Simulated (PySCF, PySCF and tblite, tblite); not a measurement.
# C7H14O: conformers and averaged spectra

Which conformers does C7H14O (`CC[C@@H]1CCCCO1`) populate, and what do their averaged NMR parameters look like?

Programs: PySCF 2.14.0 with density-fitted response routines of our own, and tblite 0.8.0. All values are computed, except where a source is named. Atoms count from 0 throughout.

## 1. The molecule as given

22 atoms, charge 0, multiplicity 1; geometry from: MMFF94s geometry.

Bonds of the start (Å): C0–C1 1.53, C0–H10 1.08, C0–H8 1.09, C0–H9 1.10, C1–C2 1.52, C1–H11 1.11, C1–H12 1.08, C2–C3 1.53, C2–H13 1.09, C2–O7 1.44, C3–C4 1.53, C3–H14 1.09, C3–H15 1.11, C4–C5 1.53, C4–H16 1.09, C4–H17 1.10, C5–C6 1.53, C5–H18 1.09, C5–H19 1.09, C6–H20 1.09, C6–H21 1.10, C6–O7 1.43.

## 2. GFN2-xTB relaxation, conformer 1

Job settings and geometry (Å):

```
{"job": {"xc": "GFN2-xTB", "basis": "xTB", "kind": "relax"}, "charge": 0, "multiplicity": 1}
C      2.890400     0.699600    -0.184000
C      1.916200    -0.464000    -0.354200
C      0.488800    -0.093800     0.016900
C     -0.441300    -1.304300    -0.089500
C     -1.892200    -0.918400     0.186700
C     -2.298000     0.257900    -0.706900
C     -1.279200     1.392200    -0.593000
O      0.040200     0.928200    -0.891200
H      2.625900     1.524800    -0.851400
H      2.868700     1.075700     0.849900
H      3.899900     0.385500    -0.422100
H      2.254500    -1.298600     0.292900
H      1.964300    -0.807500    -1.376000
H      0.462700     0.315000     1.030800
H     -0.379100    -1.736200    -1.085400
H     -0.133200    -2.083600     0.643300
H     -2.008100    -0.634500     1.236800
H     -2.554200    -1.775600    -0.004500
H     -3.293800     0.616600    -0.429200
H     -2.326200    -0.082600    -1.739400
H     -1.529600     2.189800    -1.296700
H     -1.287200     1.833300     0.415500
```

Run with:

```sh
$ OMP_NUM_THREADS=1 python ens_run.py task.json out
```

The driver reads the study from task.json and runs its stages one after another.

What it wrote:

```text
step      E/eV     max force
  0    -713.15337    0.920
  1    -713.18945    0.345
  2    -713.19549    0.312
  3    -713.20343    0.195
  4    -713.20832    0.176
  5    -713.21190    0.109
  6    -713.21329    0.068
  7    -713.21428    0.071
  8    -713.21519    0.079
  9    -713.21597    0.067
 10    -713.21656    0.054
 11    -713.21709    0.052
 12    -713.21762    0.057
 13    -713.21809    0.051
 14    -713.21845    0.038
 15    -713.21845    0.038
 16    -713.21862    0.036
 17    -713.21905    0.028
 18    -713.21916    0.029
 19    -713.21957    0.032
 20    -713.21978    0.037
 21    -713.22001    0.040
 22    -713.22026    0.039
 23    -713.22059    0.035
 24    -713.22093    0.041
 25    -713.22124    0.043
 26    -713.22150    0.033
 27    -713.22175    0.032
 28    -713.22198    0.032
 29    -713.22220    0.029
 30    -713.22238    0.026
 31    -713.22253    0.024
 32    -713.22262    0.018
 33    -713.22268    0.014
 34    -713.22271    0.014
 35    -713.22275    0.015
 36    -713.22278    0.015
 37    -713.22282    0.011
 38    -713.22285    0.014
 39    -713.22289    0.015
 40    -713.22292    0.014
 41    -713.22296    0.012
 42    -713.22300    0.013
 43    -713.22306    0.017
 44    -713.22311    0.017
 45    -713.22316    0.016
 46    -713.22321    0.016
 47    -713.22326    0.017
 48    -713.22333    0.021
 49    -713.22340    0.020
 50    -713.22346    0.018
 51    -713.22351    0.013
 52    -713.22355    0.014
 53    -713.22359    0.013
 54    -713.22363    0.015
 55    -713.22366    0.014
 56    -713.22368    0.010
 57    -713.22370    0.008
 58    -713.22371    0.008
 59    -713.22372    0.009
 60    -713.22373    0.009
 61    -713.22375    0.009
 62    -713.22377    0.010
 63    -713.22380    0.013
 64    -713.22383    0.015
 65    -713.22386    0.015
 66    -713.22389    0.010
 67    -713.22391    0.009
 68    -713.22392    0.008
 69    -713.22394    0.010
 70    -713.22395    0.008
 71    -713.22396    0.008
 72    -713.22396    0.010
 73    -713.22397    0.011
 74    -713.22399    0.008
 75    -713.22400    0.007
 76    -713.22401    0.009
 77    -713.22403    0.014
 78    -713.22405    0.016
 79    -713.22407    0.015
 80    -713.22410    0.009
 81    -713.22411    0.007
 82    -713.22412    0.006
 83    -713.22413    0.005
 84    -713.22413    0.004
```

Wall time 0.56 s (1 thread of Arm Neoverse V1, shared host).

The energy fell by 0.071 eV, and the atoms moved 0.07 Å (root mean square).

**GFN2-xTB relaxation, conformer 2**

Job settings and geometry (Å):

```
{"job": {"xc": "GFN2-xTB", "basis": "xTB", "kind": "relax"}, "charge": 0, "multiplicity": 1}
C     -2.917900    -0.071900    -0.023500
C     -1.799300     0.747200     0.575300
C     -0.408600     0.426000    -0.009600
C      0.033500    -1.001600     0.253700
C      1.461100    -1.236300    -0.220200
C      2.388500    -0.155800     0.307100
C      1.825100     1.231500     0.028200
O      0.517700     1.355600     0.580900
H     -2.825100    -1.135900     0.214700
H     -3.892100     0.270400     0.379600
H     -2.954300     0.042800    -1.112600
H     -1.776900     0.588300     1.673400
H     -2.011400     1.811500     0.452800
H     -0.445400     0.614300    -1.097300
H      0.001100    -1.194100     1.344100
H     -0.634400    -1.729800    -0.209300
H      1.478400    -1.212900    -1.321100
H      1.813200    -2.230000     0.082600
H      3.388800    -0.251800    -0.128400
H      2.502800    -0.288700     1.399500
H      2.449900     1.997200     0.507000
H      1.794700     1.443500    -1.041800
```

What it wrote:

```text
step      E/eV     max force
  0    -713.13178    0.985
  1    -713.17980    0.234
  2    -713.18526    0.232
  3    -713.19429    0.186
  4    -713.19877    0.155
  5    -713.20212    0.088
  6    -713.20387    0.086
  7    -713.20536    0.081
  8    -713.20644    0.073
  9    -713.20725    0.061
 10    -713.20786    0.052
 11    -713.20844    0.048
 12    -713.20896    0.049
 13    -713.20934    0.044
 14    -713.20959    0.037
 15    -713.20959    0.037
 16    -713.20971    0.034
 17    -713.21009    0.030
 18    -713.21019    0.031
 19    -713.21049    0.036
 20    -713.21069    0.036
 21    -713.21093    0.029
 22    -713.21111    0.030
 23    -713.21133    0.036
 24    -713.21157    0.032
 25    -713.21179    0.030
 26    -713.21197    0.026
 27    -713.21210    0.027
 28    -713.21222    0.023
 29    -713.21234    0.024
 30    -713.21245    0.019
 31    -713.21252    0.017
 32    -713.21256    0.012
 33    -713.21258    0.010
 34    -713.21260    0.010
 35    -713.21261    0.011
 36    -713.21263    0.010
 37    -713.21264    0.007
 38    -713.21265    0.009
 39    -713.21267    0.009
 40    -713.21269    0.011
 41    -713.21271    0.012
 42    -713.21273    0.009
 43    -713.21274    0.008
 44    -713.21276    0.009
 45    -713.21278    0.010
 46    -713.21281    0.014
 47    -713.21285    0.017
 48    -713.21290    0.015
 49    -713.21294    0.013
 50    -713.21297    0.012
 51    -713.21300    0.012
 52    -713.21303    0.012
 53    -713.21307    0.013
 54    -713.21312    0.013
 55    -713.21316    0.012
 56    -713.21319    0.013
 57    -713.21322    0.015
 58    -713.21326    0.017
 59    -713.21330    0.015
 60    -713.21334    0.014
 61    -713.21338    0.014
 62    -713.21343    0.015
 63    -713.21349    0.014
 64    -713.21354    0.015
 65    -713.21359    0.018
 66    -713.21362    0.016
 67    -713.21365    0.010
 68    -713.21367    0.010
 69    -713.21368    0.008
 70    -713.21369    0.009
 71    -713.21371    0.009
 72    -713.21373    0.011
 73    -713.21375    0.011
 74    -713.21377    0.008
 75    -713.21378    0.007
 76    -713.21379    0.007
 77    -713.21380    0.010
 78    -713.21382    0.011
 79    -713.21383    0.008
 80    -713.21384    0.007
 81    -713.21385    0.006
 82    -713.21386    0.007
 83    -713.21386    0.006
 84    -713.21387    0.006
 85    -713.21388    0.006
 86    -713.21389    0.009
 87    -713.21391    0.010
 88    -713.21392    0.009
 89    -713.21393    0.006
 90    -713.21394    0.005
 91    -713.21394    0.005
 92    -713.21395    0.004
 93    -713.21395    0.004
```

Wall time 0.58 s (1 thread of Arm Neoverse V1, shared host).

The energy fell by 0.082 eV, and the atoms moved 0.08 Å (root mean square).

## 3. GFN2-xTB relaxation, conformer 3

Job settings and geometry (Å):

```
{"job": {"xc": "GFN2-xTB", "basis": "xTB", "kind": "relax"}, "charge": 0, "multiplicity": 1}
C      2.631600     0.451600    -0.398200
C      1.931900    -0.568500     0.484200
C      0.414600    -0.485000     0.519500
C     -0.232500    -0.752200    -0.857800
C     -1.750200    -0.617200    -0.760500
C     -2.128100     0.727400    -0.154500
C     -1.382600     0.947600     1.157700
O      0.033400     0.824900     0.983800
H      2.342000     1.472000    -0.125000
H      3.705600     0.371100    -0.287400
H      2.379700     0.293000    -1.453900
H      2.303000    -0.424700     1.517500
H      2.237200    -1.578400     0.196100
H      0.047600    -1.222300     1.239800
H      0.128500    -0.031600    -1.590200
H      0.029400    -1.761900    -1.188700
H     -2.160500    -1.423500    -0.152500
H     -2.191700    -0.713600    -1.766300
H     -3.205600     0.790300     0.011700
H     -1.841200     1.525500    -0.848200
H     -1.586100     1.958800     1.543500
H     -1.716400     0.236200     1.928500
```

What it wrote:

```text
step      E/eV     max force
  0    -713.12547    1.045
  1    -713.15874    0.334
  2    -713.16447    0.293
  3    -713.17312    0.208
  4    -713.17798    0.210
  5    -713.18111    0.095
  6    -713.18243    0.077
  7    -713.18362    0.082
  8    -713.18467    0.081
  9    -713.18551    0.055
 10    -713.18613    0.050
 11    -713.18673    0.051
 12    -713.18738    0.060
 13    -713.18798    0.057
 14    -713.18846    0.055
 15    -713.18886    0.047
 16    -713.18928    0.043
 17    -713.18975    0.048
 18    -713.19020    0.041
 19    -713.19052    0.043
 20    -713.19073    0.040
 21    -713.19090    0.033
 22    -713.19090    0.033
 23    -713.19098    0.030
 24    -713.19114    0.018
 25    -713.19120    0.020
 26    -713.19135    0.024
 27    -713.19143    0.028
 28    -713.19153    0.029
 29    -713.19163    0.028
 30    -713.19176    0.025
 31    -713.19187    0.024
 32    -713.19197    0.021
 33    -713.19205    0.019
 34    -713.19212    0.017
 35    -713.19219    0.019
 36    -713.19224    0.016
 37    -713.19228    0.013
 38    -713.19233    0.014
 39    -713.19239    0.015
 40    -713.19245    0.017
 41    -713.19251    0.018
 42    -713.19257    0.021
 43    -713.19264    0.020
 44    -713.19273    0.017
 45    -713.19280    0.014
 46    -713.19284    0.013
 47    -713.19286    0.011
 48    -713.19288    0.010
 49    -713.19290    0.010
 50    -713.19292    0.011
 51    -713.19294    0.010
 52    -713.19295    0.008
 53    -713.19297    0.008
 54    -713.19298    0.008
 55    -713.19299    0.008
 56    -713.19301    0.010
 57    -713.19302    0.008
 58    -713.19303    0.010
 59    -713.19304    0.009
 60    -713.19306    0.007
 61    -713.19307    0.006
 62    -713.19308    0.006
 63    -713.19309    0.008
 64    -713.19309    0.006
 65    -713.19310    0.006
 66    -713.19311    0.006
 67    -713.19311    0.006
 68    -713.19312    0.006
 69    -713.19312    0.005
 70    -713.19313    0.005
 71    -713.19313    0.005
 72    -713.19313    0.004
```

It took 0.45 s on 1 thread of Arm Neoverse V1, shared host.

Relaxing gained 0.068 eV and moved the atoms by 0.06 Å on average (rms).

GFN2-xTB relaxation, conformer 4:

Job settings and geometry (Å):

```
{"job": {"xc": "GFN2-xTB", "basis": "xTB", "kind": "relax"}, "charge": 0, "multiplicity": 1}
C      2.679500     0.576000    -0.450100
C      1.490800    -0.325900    -0.793400
C      0.522000    -0.470400     0.394400
C     -0.646300    -1.417300     0.081500
C     -1.679900    -0.807800    -0.837400
C     -2.108900     0.562300    -0.333600
C     -0.889700     1.441300    -0.059300
O      0.024300     0.804600     0.844200
H      3.374300     0.613300    -1.290100
H      2.334100     1.599700    -0.238600
H      3.212100     0.207900     0.424100
H      1.875300    -1.324800    -1.051900
H      0.991700     0.070900    -1.662500
H      1.076600    -0.886700     1.233900
H     -0.277700    -2.360600    -0.321300
H     -1.152200    -1.663500     1.047800
H     -2.550800    -1.460100    -0.921100
H     -1.261800    -0.714600    -1.853400
H     -2.667400     0.430700     0.606800
H     -2.764900     1.052100    -1.044300
H     -0.378300     1.716500    -0.978300
H     -1.213000     2.375700     0.416500
```

What it wrote:

```text
step      E/eV     max force
  0    -713.08987    1.158
  1    -713.13350    0.347
  2    -713.13979    0.315
  3    -713.15226    0.232
  4    -713.15744    0.198
  5    -713.16071    0.094
  6    -713.16182    0.086
  7    -713.16278    0.065
  8    -713.16349    0.062
  9    -713.16410    0.050
 10    -713.16467    0.055
 11    -713.16528    0.060
 12    -713.16587    0.063
 13    -713.16637    0.062
 14    -713.16681    0.055
 15    -713.16722    0.045
 16    -713.16759    0.043
 17    -713.16789    0.041
 18    -713.16815    0.039
 19    -713.16815    0.039
 20    -713.16828    0.031
 21    -713.16856    0.023
 22    -713.16865    0.023
 23    -713.16887    0.025
 24    -713.16901    0.022
 25    -713.16915    0.021
 26    -713.16924    0.020
 27    -713.16934    0.024
 28    -713.16944    0.023
 29    -713.16954    0.020
 30    -713.16962    0.022
 31    -713.16971    0.023
 32    -713.16981    0.027
 33    -713.16993    0.030
 34    -713.17003    0.022
 35    -713.17011    0.022
 36    -713.17018    0.022
 37    -713.17025    0.022
 38    -713.17031    0.020
 39    -713.17035    0.012
 40    -713.17037    0.011
 41    -713.17039    0.009
 42    -713.17041    0.010
 43    -713.17042    0.008
 44    -713.17044    0.009
 45    -713.17045    0.009
 46    -713.17047    0.010
 47    -713.17048    0.009
 48    -713.17050    0.009
 49    -713.17052    0.007
 50    -713.17052    0.007
 51    -713.17053    0.006
 52    -713.17054    0.007
 53    -713.17055    0.009
 54    -713.17057    0.009
 55    -713.17058    0.009
 56    -713.17059    0.007
 57    -713.17061    0.008
 58    -713.17062    0.008
 59    -713.17064    0.009
 60    -713.17065    0.008
 61    -713.17066    0.007
 62    -713.17067    0.009
 63    -713.17068    0.009
 64    -713.17069    0.007
 65    -713.17070    0.007
 66    -713.17071    0.007
 67    -713.17072    0.006
 68    -713.17073    0.005
 69    -713.17073    0.004
 70    -713.17074    0.005
 71    -713.17074    0.005
 72    -713.17075    0.005
 73    -713.17075    0.005
 74    -713.17076    0.005
 75    -713.17076    0.005
 76    -713.17077    0.004
 77    -713.17077    0.005
 78    -713.17077    0.005
 79    -713.17078    0.004
 80    -713.17078    0.004
```

It took 0.5 s on 1 thread of Arm Neoverse V1, shared host.

Gain 0.081 eV; displacement 0.06 Å root mean square.

## 4. GFN2-xTB relaxation, conformer 5

Job settings and geometry (Å):

```
{"job": {"xc": "GFN2-xTB", "basis": "xTB", "kind": "relax"}, "charge": 0, "multiplicity": 1}
C      2.687000     0.167000    -0.481900
C      1.361500     0.861100    -0.143900
C      0.479400     0.022600     0.803600
C     -0.065800    -1.269800     0.188000
C     -1.153700    -1.026100    -0.834200
C     -2.234600    -0.115000    -0.268100
C     -1.615600     1.144300     0.333000
O     -0.608900     0.825800     1.305800
H      3.317100     0.842400    -1.063500
H      3.223200    -0.111600     0.427700
H      2.511800    -0.731400    -1.082900
H      0.839400     1.105400    -1.061000
H      1.579800     1.817600     0.361200
H      1.073600    -0.238100     1.677800
H      0.735200    -1.874700    -0.231000
H     -0.511300    -1.871500     1.018000
H     -1.595900    -1.971800    -1.153100
H     -0.718600    -0.569900    -1.736300
H     -2.766200    -0.658700     0.525500
H     -2.953800     0.152200    -1.031900
H     -1.200200     1.798500    -0.433200
H     -2.393900     1.720900     0.851000
```

What it wrote:

```text
step      E/eV     max force
  0    -713.08021    1.107
  1    -713.11980    0.325
  2    -713.12654    0.300
  3    -713.13781    0.214
  4    -713.14285    0.172
  5    -713.14602    0.096
  6    -713.14726    0.092
  7    -713.14823    0.065
  8    -713.14890    0.057
  9    -713.14947    0.054
 10    -713.15000    0.056
 11    -713.15059    0.067
 12    -713.15124    0.062
 13    -713.15189    0.074
 14    -713.15253    0.072
 15    -713.15314    0.075
 16    -713.15372    0.072
 17    -713.15425    0.051
 18    -713.15471    0.045
 19    -713.15511    0.048
 20    -713.15547    0.052
 21    -713.15579    0.035
 22    -713.15579    0.035
 23    -713.15594    0.030
 24    -713.15619    0.024
 25    -713.15627    0.026
 26    -713.15648    0.025
 27    -713.15658    0.025
 28    -713.15670    0.023
 29    -713.15682    0.024
 30    -713.15698    0.027
 31    -713.15710    0.022
 32    -713.15720    0.026
 33    -713.15729    0.026
 34    -713.15741    0.024
 35    -713.15752    0.024
 36    -713.15762    0.023
 37    -713.15774    0.027
 38    -713.15790    0.029
 39    -713.15812    0.036
 40    -713.15835    0.038
 41    -713.15855    0.032
 42    -713.15872    0.036
 43    -713.15891    0.038
 44    -713.15914    0.043
 45    -713.15937    0.043
 46    -713.15954    0.029
 47    -713.15966    0.025
 48    -713.15980    0.030
 49    -713.15996    0.031
 50    -713.16012    0.030
 51    -713.16028    0.031
 52    -713.16046    0.034
 53    -713.16066    0.030
 54    -713.16084    0.026
 55    -713.16099    0.026
 56    -713.16112    0.027
 57    -713.16129    0.035
 58    -713.16150    0.043
 59    -713.16171    0.040
 60    -713.16193    0.037
 61    -713.16217    0.039
 62    -713.16244    0.036
 63    -713.16270    0.036
 64    -713.16290    0.028
 65    -713.16306    0.024
 66    -713.16322    0.028
 67    -713.16341    0.027
 68    -713.16360    0.030
 69    -713.16376    0.026
 70    -713.16387    0.033
 71    -713.16400    0.028
 72    -713.16410    0.019
 73    -713.16418    0.016
 74    -713.16423    0.017
 75    -713.16432    0.020
 76    -713.16440    0.017
 77    -713.16448    0.016
 78    -713.16454    0.015
 79    -713.16459    0.016
 80    -713.16464    0.013
 81    -713.16469    0.012
 82    -713.16473    0.013
 83    -713.16477    0.011
 84    -713.16479    0.011
 85    -713.16482    0.008
 86    -713.16483    0.008
 87    -713.16484    0.009
 88    -713.16486    0.009
 89    -713.16488    0.008
 90    -713.16489    0.008
 91    -713.16491    0.009
 92    -713.16493    0.010
 93    -713.16496    0.014
 94    -713.16500    0.014
 95    -713.16502    0.010
 96    -713.16504    0.009
 97    -713.16506    0.009
 98    -713.16508    0.009
 99    -713.16509    0.007
100    -713.16510    0.006
101    -713.16511    0.005
102    -713.16511    0.005
103    -713.16512    0.005
104    -713.16512    0.005
105    -713.16513    0.005
106    -713.16514    0.006
107    -713.16514    0.007
108    -713.16515    0.005
109    -713.16515    0.004
```

Wall time 0.69 s (1 thread of Arm Neoverse V1, shared host).

Gain 0.085 eV; displacement 0.17 Å root mean square.

(Part 1 of 4 ends here.)
